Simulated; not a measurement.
# Si4NiPt3: from a guess to a relaxed structure, part 3 of 3

The task: take a trial cell of Si4NiPt3 to zero force and stress.

DFT PBE, scalar-relativistic, plane waves, PAW.

## 5. Changed: structure, xc lda, spin_polarized true, ecutwfc left out

File input.yaml:

```yaml
crystal:
  lattice:
    - [3.3830910048, -3.3834906605, 0.0]
    - [3.3830910048, 3.3834906605, 0.0]
    - [0.0, 0.0, 4.9429164466]
  atoms:
    - { symbol: Si, position: [0.5, 0.0, 0.1651391688] }
    - { symbol: Si, position: [0.0, 0.5, 0.1651391688] }
    - { symbol: Si, position: [0.0, 0.0, 0.8296173246] }
    - { symbol: Si, position: [0.5, 0.5, 0.8534770251] }
    - { symbol: Ni, position: [0.5, 0.5, 0.3266108878] }
    - { symbol: Pt, position: [0.5, 0.0, 0.6702610418] }
    - { symbol: Pt, position: [0.0, 0.5, 0.6702610418] }
    - { symbol: Pt, position: [0.0, 0.0, 0.3194943416] }
kpoints:
  mp_grid: { grid: [8, 8, 8] }
hamiltonian:
  xc: lda
scf:
  occupations: { method: gaussian, width: 0.1 }
output:
  forces: true
  eigenvalues: true
  stress: true
magnetization:
  spin_polarized: true
```

Run with:

```
> dft run input.yaml --threads 4 --pin off --max-ram 8192MiB --backend cpu --events-out ev --progress --plain --runs-dir out
```

Standard output, shortened:

```text
Warning: RAYON_NUM_THREADS=4 ignored (pool sized by the plan → 4); use --threads N
band count auto-derived: 56 (N_el = 88.0; filled up to band 44; 53 by the electrons, moments and atoms)
[...]
Pseudopotentials: kind: paw
Pseudopotential: Si, paw, valence charge 4, recommended cutoff 420 eV (normal), Si.paw
Pseudopotential: Ni, paw, valence charge 18, recommended cutoff 420 eV (normal), Ni.paw
[...]
  atom   5  Ni    -0.00000000     0.00000000    -0.10682343
  atom   6  Pt     0.00000000    -0.00000000     0.03978262
  atom   7  Pt     0.00000000    -0.00000000     0.03978262
  atom   8  Pt    -0.00000000     0.00000000    -0.00970611
[...]
--- Stress (GPa, compression-positive) ---
       -9.072312       0.000000       0.000000
        0.000000      -9.076656       0.000000
        0.000000       0.000000     -11.037351
  P = ⅓ Tr σ = -9.7288 GPa (-97.288 kbar)
--- Band table (eV; the first three rows and the last of 210) ---
[...]
```

It took 80 s on 4 threads of Intel Xeon at 2.50GHz (Skylake/Cascade Lake), shared host; peak memory 1.1 GiB.

```
    run     ending   energy change  pressure (GPa)  gap (eV)  force (eV/Å)  cycles     time
 step 4  converged               -             0.0      0.00          0.00       -  3.4 min
variant  converged  not comparable            -9.7      0.00          0.21      17     80 s
```

Total energies don't compare across a change of functional; the pressure goes from 0.0 to -9.7 GPa and the largest force goes from 0.00 to 0.21 eV/Å. The spin polarisation changed too.

## 6. Summary of results

The summary covers parts 1 to 3. Changes of volume or cell count from the first structure of part 1.

| quantity | value |
| --- | --- |
| symmetry at the end (tolerance 0.05 Å) | space group P4mm (No. 99) |
| conventional cell | a = 4.785 Å, b = 4.785 Å, c = 4.943 Å, α = 90.00°, β = 90.00°, γ = 90.00° |
| volume | 14.14 Å³/atom |
| energy over the elements | -0.53 eV/atom |
| gap on the mesh | none (metal) |

In words: The symmetry goes from space group Cmm2 (No. 35) to space group P4mm (No. 99) (read at 0.05 Å; 0.001 Å gives Cmm2 (No. 35)), and the volume per atom shrinks by 5.0 % from the first guess. It lies below the elements, which doesn't yet make it stable: competing phases were not computed in this session. No finished test with a distortion of lower symmetry is shown, so the end may be a saddle point. Spin-orbit coupling is left out for Pt. A spin-polarised run here lost its starting moments, which speaks against magnetism, though one start doesn't rule it out. Other magnetic orders were not searched.
